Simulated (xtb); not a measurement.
# A workflow on BGeH5 (SMILES [BH2][GeH3])

Wanted: a structure relaxation (singlet BGeH5, GFN2-xTB), then a geometry optimisation (singlet BGeH5, GFN2-xTB), then a reaction path (singlet BGeH5, GFN2-xTB) of BGeH5. 

Program for the calculation: xtb 6.7.1.

1 further run of the same task is left out (set aside as unsound or not needed).

**1. The structure to begin with**

BGeH5 has 7 atoms, charge 0, and is taken as a singlet. SMILES: `[BH2][GeH3]`. Geometry: relaxed at PBE0-D4/def2-TZVP. The run starts from this shape.

Bond lengths: B1–Ge2 2.057 Å, B1–H3 1.195 Å, B1–H4 1.194 Å, Ge2–H5 1.542 Å, Ge2–H6 1.542 Å, Ge2–H7 1.538 Å. Angles: B1–Ge2–H5 109.6°, B1–Ge2–H6 109.7°, B1–Ge2–H7 114.9°, Ge2–B1–H3 119.1°, Ge2–B1–H4 122.6°, H5–Ge2–H6 106.6°, H5–Ge2–H7 107.9°, H6–Ge2–H7 107.9°, H3–B1–H4 118.3°.

**2. A structure relaxation at GFN2-xTB (run 1)**

mol.xyz

```xyz
7

B      0.00750000    -1.21980000     0.26810000
Ge     0.04890000     0.78610000    -0.18340000
H     -1.04440000    -1.78460000     0.31280000
H      0.99770000    -1.84930000     0.48860000
H     -0.60110000     1.01970000    -1.56220000
H     -0.79980000     1.56620000     0.84070000
H      1.45250000     1.41370000    -0.21030000
```

Run with:

```bash
$ xtb mol.xyz -o tight --gfn 2 > mol.out
```

The program printed:

```text
* xtb version 6.7.1
   ID    Z sym.   atoms
    1    5 B      1
    2   32 Ge     2
    3    1 H      3-7

           -------------------------------------------------
          |                Calculation Setup                |
           -------------------------------------------------

          program call               : xtb mol.xyz -o tight --gfn 2
          coordinate file            : mol.xyz
          omp threads                :                     1

           -------------------------------------------------
          |                 G F N 2 - x T B                 |
           -------------------------------------------------

      * Hamiltonian:
        H0-scaling (s, p, d)           1.850000    2.230000    2.230000
        zeta-weighting                 0.500000
      * Dispersion:
        s8                             2.700000
        a1                             0.520000
        a2                             5.000000
        s9                             5.000000
      * Repulsion:
        kExp                           1.500000    1.000000
        rExp                           1.000000
      * Coulomb:
        alpha                          2.000000
        third order                    shell-resolved
        anisotropic                    true
        a3                             3.000000
        a5                             4.000000
        cn-shift                       1.200000
        cn-exp                         4.000000
        max-rad                        5.000000

          ...................................................
          :                      SETUP                      :
          :.................................................:
          :  # basis functions                  19          :
          :  # atomic orbitals                  18          :
          :  # shells                           10          :
          :  # electrons                        12          :
          :  max. iterations                   250          :
          :  Hamiltonian                  GFN2-xTB          :
          :  restarted?                      false          :
          :  GBSA solvation                  false          :
          :  PC potential                    false          :
          :  electronic temp.          300.0000000     K    :
          :  accuracy                    1.0000000          :
          :  -> integral cutoff          0.2500000E+02      :
          :  -> integral neglect         0.1000000E-07      :
          :  -> SCF convergence          0.1000000E-05 Eh   :
          :  -> wf. convergence          0.1000000E-03 e    :
          :  Broyden damping             0.4000000          :
          :  net charge                          0          :
          :  unpaired electrons                  0          :
          ...................................................

 iter      E             dE          RMSdq      gap      omega  full diag
   1     -5.3058401 -0.530584E+01  0.136E+01    4.64       0.0  T
   2     -5.3136263 -0.778627E-02  0.143E+01    0.91       1.0  T
   3     -5.6817635 -0.368137E+00  0.609E+00    3.01       1.0  T
[... 10 lines of this table left out ...]
  14     -5.7040094 -0.163967E-10  0.718E-05    2.80     526.3  T

   *** convergence criteria satisfied after 14 iterations ***

         #    Occupation            Energy/Eh            Energy/eV
      -------------------------------------------------------------
         1        2.0000           -0.6038069             -16.4304
         2        2.0000           -0.5058714             -13.7655
         3        2.0000           -0.4551539             -12.3854
[... 7 lines of this table left out ...]
        11                          0.0350717               0.9544
       ...                                ...                  ...
        18                          1.0054576              27.3599
      -------------------------------------------------------------
                  HL-Gap            0.1027997 Eh            2.7973 eV
             Fermi-level           -0.3469243 Eh           -9.4403 eV

 SCC (total)                   0 d,  0 h,  0 min,  0.003 sec
 SCC setup                      ...        0 min,  0.000 sec (  2.834%)
 Dispersion                     ...        0 min,  0.000 sec (  0.981%)
 classical contributions        ...        0 min,  0.000 sec (  0.729%)
 integral evaluation            ...        0 min,  0.000 sec ( 12.181%)
 iterations                     ...        0 min,  0.002 sec ( 60.141%)
 molecular gradient             ...        0 min,  0.001 sec ( 20.470%)
 printout                       ...        0 min,  0.000 sec (  2.361%)

[... 3 lines left out ...]
         :: total energy              -5.667520890132 Eh    ::
[... 39 lines left out ...]
          :   energy convergence         0.1000000E-05 Eh   :
          :   grad. convergence          0.8000000E-03 Eh/α :
[... 26 lines left out ...]
 * total energy  :    -5.6675209 Eh     change       -0.2548450E-10 Eh
[... 16 lines left out ...]
 * total energy  :    -5.6710421 Eh     change       -0.3521259E-02 Eh
[... 16 lines left out ...]
 * total energy  :    -5.6719241 Eh     change       -0.8819818E-03 Eh
[... 18 lines left out ...]
 * total energy  :    -5.6719518 Eh     change       -0.2762616E-04 Eh
[... 17 lines left out ...]
 * total energy  :    -5.6719485 Eh     change        0.3295012E-05 Eh
[... 17 lines left out ...]
 * total energy  :    -5.6719507 Eh     change       -0.2265977E-05 Eh
[... 17 lines left out ...]
 * total energy  :    -5.6719490 Eh     change        0.1722901E-05 Eh
[... 17 lines left out ...]
 * total energy  :    -5.6719527 Eh     change       -0.3685760E-05 Eh
[... 16 lines left out ...]
 * total energy  :    -5.6719527 Eh     change       -0.4253542E-07 Eh
[... 4 lines left out ...]
   *** GEOMETRY OPTIMIZATION CONVERGED AFTER 9 ITERATIONS ***
[... 2 lines left out ...]
 total energy gain   :        -0.0044318 Eh       -2.7810 kcal/mol
[... 15 lines left out ...]
 final structure:
[... 30 lines left out ...]
          |                Final Singlepoint                |
[... 18 lines left out ...]
          :  -> SCF convergence          0.1000000E-05 Eh   :
          :  -> wf. convergence          0.1000000E-03 e    :
[... 10 lines left out ...]
   *** convergence criteria satisfied after 3 iterations ***

         #    Occupation            Energy/Eh            Energy/eV
      -------------------------------------------------------------
         1        2.0000           -0.6065202             -16.5043
         2        2.0000           -0.5128378             -13.9550
         3        2.0000           -0.4592219             -12.4961
[... 7 lines of this table left out ...]
        11                          0.0386313               1.0512
       ...                                ...                  ...
        18                          1.0869659              29.5778
      -------------------------------------------------------------
                  HL-Gap            0.1076912 Eh            2.9304 eV
             Fermi-level           -0.3533171 Eh           -9.6142 eV

 SCC (total)                   0 d,  0 h,  0 min,  0.001 sec
 SCC setup                      ...        0 min,  0.000 sec (  3.887%)
 Dispersion                     ...        0 min,  0.000 sec (  1.329%)
 classical contributions        ...        0 min,  0.000 sec (  0.485%)
 integral evaluation            ...        0 min,  0.000 sec ( 22.887%)
 iterations                     ...        0 min,  0.000 sec ( 24.285%)
 molecular gradient             ...        0 min,  0.001 sec ( 40.046%)
 printout                       ...        0 min,  0.000 sec (  6.508%)

         :::::::::::::::::::::::::::::::::::::::::::::::::::::
         ::                     SUMMARY                     ::
         :::::::::::::::::::::::::::::::::::::::::::::::::::::
         :: total energy              -5.671952733480 Eh    ::
         :: gradient norm              0.000085616480 Eh/a0 ::
         :: HOMO-LUMO gap              2.930425776687 eV    ::
         ::.................................................::
         :: SCC energy                -5.721750805909 Eh    ::
         :: -> isotropic ES            0.016300945811 Eh    ::
         :: -> anisotropic ES          0.002249599682 Eh    ::
         :: -> anisotropic XC          0.000265207773 Eh    ::
         :: -> dispersion             -0.002455157145 Eh    ::
         :: repulsion energy           0.049798072429 Eh    ::
         :: add. restraining           0.000000000000 Eh    ::
         :: total charge               0.000000000000 e     ::
         :::::::::::::::::::::::::::::::::::::::::::::::::::::

           -------------------------------------------------
          |                Property Printout                |
           -------------------------------------------------

    * Orbital Energies and Occupations

         #    Occupation            Energy/Eh            Energy/eV
      -------------------------------------------------------------
         1        2.0000           -0.6065202             -16.5043
         2        2.0000           -0.5128378             -13.9550
         3        2.0000           -0.4592219             -12.4961
[... 14 lines of this table left out ...]
        18                          1.0869659              29.5778
      -------------------------------------------------------------
                  HL-Gap            0.1076912 Eh            2.9304 eV
             Fermi-level           -0.3533171 Eh           -9.6142 eV

     #   Z          covCN         q      C6AA      α(0)
     1   5 B        2.838     0.246    17.606     7.007
     2  32 Ge       3.774     0.019   171.459    23.503
     3   1 H        0.940    -0.082     4.961     3.482
     4   1 H        0.940    -0.083     4.995     3.494
     5   1 H        0.938    -0.032     3.672     2.996
     6   1 H        0.938    -0.032     3.672     2.996
     7   1 H        0.939    -0.037     3.778     3.039

 Mol. C6AA /au·bohr⁶  :        755.186783
 Mol. C8AA /au·bohr⁸  :      35155.225028
 Mol. α(0) /au        :         46.517259

Wiberg/Mayer (AO) data.
largest (>0.10) Wiberg bond orders for each atom

 ---------------------------------------------------------------------------
     #   Z sym  total        # sym  WBO       # sym  WBO       # sym  WBO
 ---------------------------------------------------------------------------
     1   5 B    3.045 --     4 H    0.989     3 H    0.987     2 Ge   0.877
     2  32 Ge   3.524 --     7 H    0.887     6 H    0.879     5 H    0.879
                             1 B    0.877
     3   1 H    0.993 --     1 B    0.987
     4   1 H    0.993 --     1 B    0.989
     5   1 H    0.999 --     2 Ge   0.879
     6   1 H    0.999 --     2 Ge   0.879
     7   1 H    0.999 --     2 Ge   0.887
 ---------------------------------------------------------------------------

Topologies differ in total number of bonds
Writing topology from bond orders to xtbtopo.mol

molecular dipole:
                 x           y           z       tot (Debye)
 q only:       -0.009      -0.235       0.053
   full:       -0.012      -0.595       0.134       1.552
molecular quadrupole (traceless):
                xx          xy          yy          xz          yz          zz
 q only:       -0.123      -0.078      -0.608      -0.056       0.321       0.732
  q+dip:        1.230      -0.156      -1.796       0.078       0.566       0.566
   full:       -0.101      -0.241      -2.116      -0.148       1.033       2.217

           -------------------------------------------------
          |                Geometry Summary                 |
           -------------------------------------------------

      molecular mass/u    :       88.4782820
   center of mass at/Å    :        0.0335603       0.4488576      -0.1083222
  moments of inertia/u·Å² :        0.7526445E+01   0.5365236E+02   0.5571979E+02
rotational constants/cm⁻¹ :        0.2239787E+01   0.3142012E+00   0.3025430E+00

 * 6 selected distances

     #   Z          #   Z                                           value/Å
     1   5 B        2  32 Ge                                      1.9953398 (max)
     1   5 B        3   1 H                                       1.1673227
     1   5 B        4   1 H                                       1.1665325 (min)
     2  32 Ge       5   1 H                                       1.4972248
     2  32 Ge       6   1 H                                       1.4972079
     2  32 Ge       7   1 H                                       1.4958299

 * 3 distinct bonds (by element types)

   Z      Z             #   av. dist./Å        max./Å        min./Å
   1 H    5 B           2     1.1669276     1.1673227     1.1665325
   1 H   32 Ge          3     1.4967542     1.4972248     1.4958299
   5 B   32 Ge          1     1.9953398     1.9953398     1.9953398

optimized geometry written to: xtbopt.xyz

           -------------------------------------------------
          | TOTAL ENERGY               -5.671952733480 Eh   |
          | GRADIENT NORM               0.000085616480 Eh/α |
          | HOMO-LUMO GAP               2.930425776687 eV   |
           -------------------------------------------------

------------------------------------------------------------------------
------------------------------------------------------------------------
 total:
 * wall-time:     0 d,  0 h,  0 min,  0.030 sec
 *  cpu-time:     0 d,  0 h,  0 min,  0.030 sec
 * ratio c/w:     1.000 speedup
 SCF:
 * wall-time:     0 d,  0 h,  0 min,  0.003 sec
 *  cpu-time:     0 d,  0 h,  0 min,  0.003 sec
 * ratio c/w:     0.999 speedup
 ANC optimizer:
 * wall-time:     0 d,  0 h,  0 min,  0.019 sec
 *  cpu-time:     0 d,  0 h,  0 min,  0.019 sec
 * ratio c/w:     1.000 speedup
```

Standard error:

```text
normal termination of xtb
```

It also wrote xtbopt.xyz:

```text
7
 energy: -5.671952733480 gnorm: 0.000085616480 xtb: 6.7.1
B            0.00390809892771       -1.22330985363646        0.26856210432190
Ge           0.04006249327839        0.72291506630776       -0.16993717692323
H           -1.01386692154025       -1.79287396146046        0.31727216870213
H            0.97766052199294       -1.82898723745136        0.48247532074063
H           -0.56488466920022        1.06741657651474       -1.49547080378684
H           -0.75200398858510        1.58157441573296        0.76652746071562
H            1.37042446512652        1.40526499399283       -0.21512907377022
```

Run time: 0.06 s. Hardware: 1 thread of Intel Xeon Platinum 8488C (Sapphire Rapids), shared host.

Step by step:

```csv
step,energy from the first frame kept (eV)
0,0.0000
1,-0.0958
2,-0.1198
3,-0.1206
4,-0.1205
5,-0.1205
6,-0.1205
7,-0.1206
8,-0.1206
```

After the run. Bond lengths: B1–Ge2 1.995 Å, B1–H3 1.167 Å, B1–H4 1.167 Å, Ge2–H5 1.497 Å, Ge2–H6 1.497 Å, Ge2–H7 1.496 Å. Angles: B1–Ge2–H5 114.3°, B1–Ge2–H6 114.4°, B1–Ge2–H7 117.9°, Ge2–B1–H3 120.1°, Ge2–B1–H4 122.1°, H5–Ge2–H6 102.0°, H5–Ge2–H7 103.2°, H6–Ge2–H7 103.2°, H3–B1–H4 117.8°.

(Continued in part 2 of 2.)
